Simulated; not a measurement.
Write a Python script for the Python package of the program (0.2.0) that makes energies of removing a hydrogen of CH8BNSi, SMILES B[SiH](C)N. Settings (for the species named): CAM-B3LYP, cc-pVTZ basis, multiplicity 1.

```
atom    x (Å)    y (Å)    z (Å)
   B  -1.0771   1.2738  -0.4348
  Si   0.3211   0.0261  -0.4282
   C   0.9919  -0.0954   1.2850
   N  -0.2091  -1.5625  -0.9465
   H  -1.7011   1.5338  -1.4700
   H  -1.4343   1.8907   0.5472
   H   1.4077   0.4728  -1.3459
   H   0.2680  -0.4121   1.9908
   H   1.4101   0.9120   1.6590
   H   1.8573  -0.8311   1.3309
   H  -0.7101  -1.4481  -1.8713
   H  -1.0474  -1.8152  -0.2819
```

`bde.py`:
```python
# -*- coding: utf-8 -*-
import dft as az


def energy_of(molecule, charge=0, unpaired=0):
    calc = (
        molecule.calculation()
        .basis(gaussian="cc-pVTZ")
        .functional("CAM-B3LYP")
    )
    if charge:
        calc = calc.charge(charge)
    if unpaired:
        calc = calc.spin("collinear", total=unpaired)
    return calc.run(threads=1, backend="cpu").report["free_energy_ev"]

def without(molecule, index):
    rest = az.Crystal.molecule()
    for i, site in enumerate(molecule.cartesian_sites):
        if i != index:
            rest = rest.atom(site.symbol, site.position_ang)
    return rest

geometry_ang = [
    ("B", [-1.0771, 1.2738, -0.4348]),
    ("Si", [0.3211, 0.0261, -0.4282]),
    ("C", [0.9919, -0.0954, 1.285]),
    ("N", [-0.2091, -1.5625, -0.9465]),
    ("H", [-1.7011, 1.5338, -1.47]),
    ("H", [-1.4343, 1.8907, 0.5472]),
    ("H", [1.4077, 0.4728, -1.3459]),
    ("H", [0.268, -0.4121, 1.9908]),
    ("H", [1.4101, 0.912, 1.659]),
    ("H", [1.8573, -0.8311, 1.3309]),
    ("H", [-0.7101, -1.4481, -1.8713]),
    ("H", [-1.0474, -1.8152, -0.2819]),
]
ch8bnsi = az.Crystal.molecule()
for symbol, xyz in geometry_ang:
    ch8bnsi = ch8bnsi.atom(symbol, xyz)

whole = energy_of(ch8bnsi, 0)
hydrogen = energy_of(az.Crystal.molecule().atom("H", (0, 0, 0)), 0, 1)
print(f"E(molecule) = {whole:.5f} eV, E(H) = {hydrogen:.5f} eV")
for index in [5, 6, 9]:
    radical = energy_of(without(ch8bnsi, index), 0, 1)
    print(f"H{index}: homolysis {(radical + hydrogen - whole):.3f} eV")
```

```console
$ python bde.py
E(molecule) = -11210.42666 eV, E(H) = -13.57340 eV
H5: homolysis 4.610 eV
H6: homolysis 3.877 eV
H9: homolysis 4.884 eV
```

Caveats:
- These settings explore the input space; basis and method may be short of convergence.
- The geometry is a force-field or estimated start, not a minimum of this method, and the basis set is short of its limit. All parts are taken at fixed geometry, without zero-point energy.
- Finished in 2.7 min on 1 thread of AMD EPYC 7571, on a shared host, peak memory 0.78 GiB.
